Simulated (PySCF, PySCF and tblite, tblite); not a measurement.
# C4H5N3Si: a path driven as a shift of bonds, and NMR exchange, part 2 of 2

PySCF and tblite. Atoms count from 0.

## 9. Shieldings, start: PBE0/pcSseg-1

What the job is given:

```
{"job": {"kind": "nmr", "xc": "PBE0", "basis": "pcSseg-1", "pop": false}, "charge": 0, "multiplicity": 1}
N      4.038063     0.567642    -0.344947
C      2.917458     0.274937    -0.256949
C      1.548970    -0.093756    -0.149045
C      0.993673    -1.407750    -0.048048
N     -0.321819    -1.362236     0.035882
N     -0.656388    -0.042887    -0.007057
Si    -2.400321     0.367920     0.085618
C      0.443994     0.749739    -0.118167
H      1.526537    -2.357734    -0.036091
H     -3.097172    -0.258173    -1.062566
H     -2.938612    -0.122881     1.377044
H     -2.440962     1.851054     0.008061
H      0.382190     1.834612    -0.167369
```

What it wrote:

```text
coarse grid: 12256 points
cycle   1  E = -608.5215363333  dE =  1.266e+00  |g| = 4.507e-01  |ddm| = 3.703e+00
cycle   2  E = -608.3619136093  dE =  1.596e-01  |g| = 9.575e-01  |ddm| = 1.564e+00
cycle   3  E = -608.5722974063  dE = -2.104e-01  |g| = 9.846e-02  |ddm| = 1.033e+00
cycle   4  E = -608.5734491713  dE = -1.152e-03  |g| = 7.070e-02  |ddm| = 1.379e-01
cycle   5  E = -608.5745405273  dE = -1.091e-03  |g| = 1.963e-02  |ddm| = 7.103e-02
cycle   6  E = -608.5746201304  dE = -7.960e-05  |g| = 4.406e-03  |ddm| = 1.824e-02
cycle   7  E = -608.5746236851  dE = -3.555e-06  |g| = 1.539e-03  |ddm| = 4.641e-03
final grid: 116600 points
cycle   8  E = -608.6169728998  dE = -2.153e-05  |g| = 6.569e-03  |ddm| = 3.403e-02
cycle   9  E = -608.6169599993  dE =  1.290e-05  |g| = 1.011e-02  |ddm| = 1.563e-02
cycle  10  E = -608.6169823445  dE = -2.235e-05  |g| = 1.882e-03  |ddm| = 9.706e-03
cycle  11  E = -608.6169831934  dE = -8.489e-07  |g| = 3.889e-04  |ddm| = 2.110e-03
cycle  12  E = -608.6169832178  dE = -2.443e-08  |g| = 2.077e-04  |ddm| = 4.861e-04
cycle  13  E = -608.6169832263  dE = -8.463e-09  |g| = 6.103e-05  |ddm| = 1.930e-04
cycle  14  E = -608.6169832271  dE = -7.979e-10  |g| = 9.988e-06  |ddm| = 5.322e-05
converged SCF energy = -608.6169832271

GIAO shielding tensors (ppm)
atom      isotropic    diamagn.    paramagn.     s11        s22        s33       span
  0 N      -61.531     340.440    -401.972   -238.346   -177.110    230.862    469.208
  1 C       66.502     256.273    -189.771    -48.960    -45.053    293.520    342.480
  2 C       82.869     262.168    -179.300     16.091     83.287    149.228    133.138
  3 C       30.612     246.725    -216.113    -58.231     27.419    122.649    180.880
  4 N      -97.233     321.292    -418.525   -342.689   -112.262    163.251    505.940
  5 N       32.706     329.114    -296.408    -65.835     24.465    139.488    205.324
  6 Si     393.813     878.892    -485.079    364.978    373.212    443.248     78.270
  7 C       35.258     249.260    -214.002    -50.695     25.769    130.700    181.395
  8 H       23.188      28.980      -5.792     20.883     22.895     25.786      4.903
  9 H       26.149      27.751      -1.602     22.910     24.460     31.077      8.167
 10 H       26.143      27.809      -1.666     22.923     24.436     31.071      8.148
 11 H       26.319      28.607      -2.288     22.521     25.965     30.471      7.950
 12 H       23.314      31.614      -8.300     20.801     22.791     26.350      5.549
```

Wall time 17 s (1 thread of Arm Neoverse V1, shared host); peak memory 0.95 GiB.

Key values: HOMO -7.78 eV, LUMO -0.97 eV; dipole 5.08 D.

## 10. Shieldings, saddle of leg 1: PBE0/pcSseg-1

What the job is given:

```
{"job": {"kind": "nmr", "xc": "PBE0", "basis": "pcSseg-1", "pop": false}, "charge": 0, "multiplicity": 1}
N      4.039462     0.062484    -0.704876
C      2.911986     0.036976    -0.428861
C      1.528887     0.005971    -0.096569
C      0.695714    -1.129929    -0.006748
N     -0.509384    -0.732823     0.409325
N     -0.505420     0.633531     0.554597
Si    -2.305527    -0.000297     0.070075
C      0.702189     1.102339     0.230285
H      0.929166    -2.173881    -0.205402
H     -2.741934    -1.083111    -0.864293
H     -2.947154    -0.145320     1.394358
H     -2.739432     1.260584    -0.606596
H      0.941447     2.163476     0.254707
```

What it wrote:

```text
coarse grid: 12256 points
cycle   1  E = -608.4913922703  dE =  1.336e+00  |g| = 4.339e-01  |ddm| = 3.740e+00
cycle   2  E = -608.3426866210  dE =  1.487e-01  |g| = 9.193e-01  |ddm| = 1.429e+00
cycle   3  E = -608.5374044137  dE = -1.947e-01  |g| = 9.786e-02  |ddm| = 9.815e-01
cycle   4  E = -608.5386760862  dE = -1.272e-03  |g| = 5.975e-02  |ddm| = 1.281e-01
cycle   5  E = -608.5394744689  dE = -7.984e-04  |g| = 2.063e-02  |ddm| = 7.189e-02
cycle   6  E = -608.5395635071  dE = -8.904e-05  |g| = 4.657e-03  |ddm| = 1.736e-02
cycle   7  E = -608.5395680061  dE = -4.499e-06  |g| = 1.261e-03  |ddm| = 4.739e-03
final grid: 116600 points
cycle   8  E = -608.5826212164  dE = -2.580e-05  |g| = 5.262e-03  |ddm| = 3.339e-02
cycle   9  E = -608.5826172571  dE =  3.959e-06  |g| = 6.900e-03  |ddm| = 1.231e-02
cycle  10  E = -608.5826270362  dE = -9.779e-06  |g| = 1.749e-03  |ddm| = 6.572e-03
cycle  11  E = -608.5826277115  dE = -6.753e-07  |g| = 4.885e-04  |ddm| = 1.891e-03
cycle  12  E = -608.5826277582  dE = -4.676e-08  |g| = 1.873e-04  |ddm| = 5.328e-04
cycle  13  E = -608.5826277649  dE = -6.711e-09  |g| = 6.129e-05  |ddm| = 1.790e-04
cycle  14  E = -608.5826277657  dE = -8.145e-10  |g| = 1.137e-05  |ddm| = 5.121e-05
converged SCF energy = -608.5826277657

GIAO shielding tensors (ppm)
atom      isotropic    diamagn.    paramagn.     s11        s22        s33       span
  0 N      -66.398     340.024    -406.423   -242.251   -184.948    228.006    470.257
  1 C       67.176     256.030    -188.854    -47.972    -44.685    294.185    342.157
  2 C       77.221     263.192    -185.971      5.709     74.423    151.531    145.822
  3 C       34.522     247.094    -212.572    -43.022     17.117    129.472    172.494
  4 N      -31.250     327.585    -358.836   -169.594   -100.021    175.864    345.458
  5 N      -30.852     327.583    -358.435   -168.898    -99.748    176.090    344.988
  6 Si     427.416     874.823    -447.407    364.935    414.992    502.321    137.387
  7 C       34.530     247.087    -212.558    -42.930     17.018    129.501    172.430
  8 H       23.197      30.158      -6.961     20.628     23.414     25.550      4.922
  9 H       25.914      27.106      -1.193     21.345     25.344     31.052      9.706
 10 H       25.656      27.189      -1.533     23.298     23.331     30.339      7.041
 11 H       25.911      27.103      -1.191     21.345     25.339     31.050      9.705
 12 H       23.198      30.152      -6.954     20.628     23.420     25.546      4.918
```

Run time: 23 s. Hardware: 1 thread of Arm Neoverse V1, shared host; peak memory 0.77 GiB.

This run: HOMO -8.16 eV, LUMO -1.17 eV; dipole 3.11 D.

The fields below are evaluated on a grid from the run's orbitals.

Frontier orbitals at PBE0/pcSseg-1, with the share of their density that lies nearest to each atom:

| orbital | energy (eV) | lies on |
| --- | --- | --- |
| HOMO | -8.16 | C2 27 %; N0 22 %; N4, N5 about 9 % each |
| LUMO | -1.17 | N0 18 %; C1, C2, C7 about 14 % each; C3 13 % |

ELF in a plane through or near 8 of the atoms.

Ten even steps from '0' (0.00) to '9' (1.00):
```
0000000000000000000000000000
0000000000000000000000000000
0000000000000000000000000000
0000000000267300000000000000
0000000001999900000000000000
0000000001899900000110000000
0000111100489624400320000000
0001443420256377722430000000
0015766753581654841331000000
0047977538124166406154100000
0047977538234166406154100000
0015766753582654841331000000
0001443420255377722430000000
0000111100488624401320000000
0000000001899900000100000000
0000000001999900000000000000
0000000000267300000000000000
0000000000000000000000000000
0000000000000000000000000000
0000000000000000000000000000
```
The map spans 13.4 Å across and 9.6 Å up, centred on the molecule. Atoms in the plane (x, y in Å): C2 (-1.5, 0.0), C3 (-0.7, -1.1), N4 (0.5, -0.7), N5 (0.5, 0.7), Si6 (2.3, 0.0), C7 (-0.7, 1.1), H8 (-0.9, -2.2), H12 (-0.9, 2.2).

On the surface of density 0.002 e/bohr³ the electrostatic potential runs from -1.63 V near N0 to 1.67 V near H12.

## 11. Barriers, rates and exchange

What the job is given:

```
{"job": {"smiles": "N#Cc1cnn([SiH3])c1", "charge": 0, "mult": 1, "motion": "shift", "what": "1,2-shift in an azole", "atoms": [6, 5, 4], "drives": [{"terms": [["d", [6, 5], 1], ["d", [6, 4], -1]], "neg": true, "n": 14}], "study": "path", "level": {"kind": "nmr", "xc": "PBE0", "basis": "pcSseg-1"}, "fields": [90, 100, 360], "first": 2, "seed": 257, "refine": {"xc": "B3LYP", "basis": "def2-SVP"}, "kind": "path"}, "charge": 0, "multiplicity": 1}
N      3.995575     0.524440    -0.341607
C      2.883012     0.259027    -0.254608
C      1.529555    -0.081300    -0.148191
C      0.970315    -1.382519    -0.045924
N     -0.331759    -1.316056     0.036060
N     -0.667228    -0.014922    -0.007700
Si    -2.388827     0.366091     0.085045
C      0.431320     0.756095    -0.118532
H      1.484916    -2.322596    -0.032398
H     -3.006763    -0.281708    -1.065316
H     -2.848092    -0.156049     1.366157
H     -2.423920     1.825922     0.011796
H      0.367507     1.824062    -0.168416
```

What it wrote:

```text
stationary points (kcal/mol above the start)
  n  kind          group   xTB      DFT    lowest mode
  0  minimum      Cs       0.00     0.00      24.8
  1  saddle       Cs      10.29    21.54    -153.8
  2  minimum      C1       0.00     0.00      26.4

GFN2-xTB energies: T/K, barrier G, reaction G (kcal/mol), k forward, k back (1/s)
 150.00    10.84     0.01    0.00101    0.00052
 200.00    11.01     0.01        7.7       3.98
 250.00    11.21     0.02   1.67e+03        860
 298.15    11.41     0.02   5.39e+04   2.78e+04
 350.00    11.64     0.02   7.85e+05   4.05e+05
 400.00    11.88     0.02   5.41e+06   2.79e+06
 500.00    12.38     0.03   8.12e+07   4.19e+07

B3LYP-D3(BJ)/def2-SVP energies: T/K, barrier G, reaction G (kcal/mol), k forward, k back (1/s)
 150.00    23.05     0.01   1.66e-21   8.54e-22
 200.00    23.22     0.01   3.55e-13   1.83e-13
 250.00    23.41     0.01   3.56e-08   1.83e-08
 298.15    23.61     0.02    6.1e-05   3.14e-05
 350.00    23.85     0.02     0.0188    0.00968
 400.00    24.08     0.02       1.16      0.597
 500.00    24.58     0.03        375        193

PBE0/pcSseg-1 + D3(BJ) energies: T/K, barrier G, reaction G (kcal/mol), k forward, k back (1/s)
 150.00    22.09     0.01   4.09e-20    2.1e-20
 200.00    22.26     0.01   3.92e-12   2.02e-12
 250.00    22.46     0.01   2.44e-07   1.25e-07
 298.15    22.66     0.02   0.000306   0.000157
 350.00    22.89     0.02     0.0742     0.0382
 400.00    23.13     0.02       3.86       1.99
 500.00    23.63     0.03        982        506
```

Barriers by level (kcal/mol; entropies in cal/(mol K)). Zero-point and thermal terms come from xTB in every row. ΔG‡ leaves symmetry out; the rate counts equivalent paths (a factor of 2); effective ΔG‡, where given, is the barrier that would give that rate by Eyring's equation alone:

| level | ΔE‡ | with zero-point | ΔH‡ | ΔS‡ | ΔG‡ (298 K) | ΔE of reaction | k at 298 K (1/s) | effective ΔG‡ |
| --- | --- | --- | --- | --- | --- | --- | --- | --- |
| GFN2-xTB | 10.29 | 10.51 | 9.84 | -5.2 | 11.41 | 0.00 | 5.4e+04 | 11.00 |
| B3LYP-D3(BJ)/def2-SVP | 22.50 | 22.71 | 22.05 | -5.2 | 23.61 | 0.00 | 6.1e-05 | 23.20 |
| PBE0/pcSseg-1 + D3(BJ) | 21.54 | 21.76 | 21.09 | -5.2 | 22.66 | 0.00 | 0.00031 | 22.25 |

Sites that the driver pairs across this motion, and where their lines would merge (no couplings; faster rotations or exchange between molecules can average them sooner):

| nucleus | sites: shielding (ppm) | proton frequency (MHz) | spread (Hz) | coalescence (K) | lines at 298 K |
| --- | --- | --- | --- | --- | --- |
| 15N | N4: -97.2; N5: 32.7 | 90 | 1186 | 523 | 2 |
| 15N | N4: -97.2; N5: 32.7 | 100 | 1318 | 526 | 2 |
| 15N | N4: -97.2; N5: 32.7 | 360 | 4743 | 560 | 2 |
| 13C | C3: 30.6; C7: 35.3 | 90 | 105 | 470 | 2 |
| 13C | C3: 30.6; C7: 35.3 | 100 | 117 | 472 | 2 |
| 13C | C3: 30.6; C7: 35.3 | 360 | 421 | 499 | 2 |
| 1H | H8: 23.19; H12: 23.31 | 90 | 11 | 428 | 2 |
| 1H | H8: 23.19; H12: 23.31 | 100 | 13 | 430 | 2 |
| 1H | H8: 23.19; H12: 23.31 | 360 | 45 | 453 | 2 |

## 12. Results

This closing draws on all 2 parts.

| quantity | value |
| --- | --- |
| barrier (PBE0/pcSseg-1 + D3(BJ)) | ΔE‡ 21.5, ΔG‡(298 K) 22.7 kcal/mol |
| barrier (GFN2-xTB) | ΔE‡ 10.3 kcal/mol |
| rate at 298 K | 0.00031 s⁻¹ |
| end of the path | the start, renumbered or mirrored |
| coalescence of 13C C3 | 499 K at 360 MHz |

In words: The barrier is 21.5 kcal/mol at the DFT level (xTB: 10.3); with thermal terms and the count of paths the DFT value gives a rate of 0.00031 s⁻¹ at 298 K. An error of 1.4 kcal/mol changes that rate tenfold. The 13C lines of C3 and its partners, 421 Hz apart at 360 MHz, merge at 499 K, so by this path alone the exchange at 298 K is slow for them; other paths were not followed.
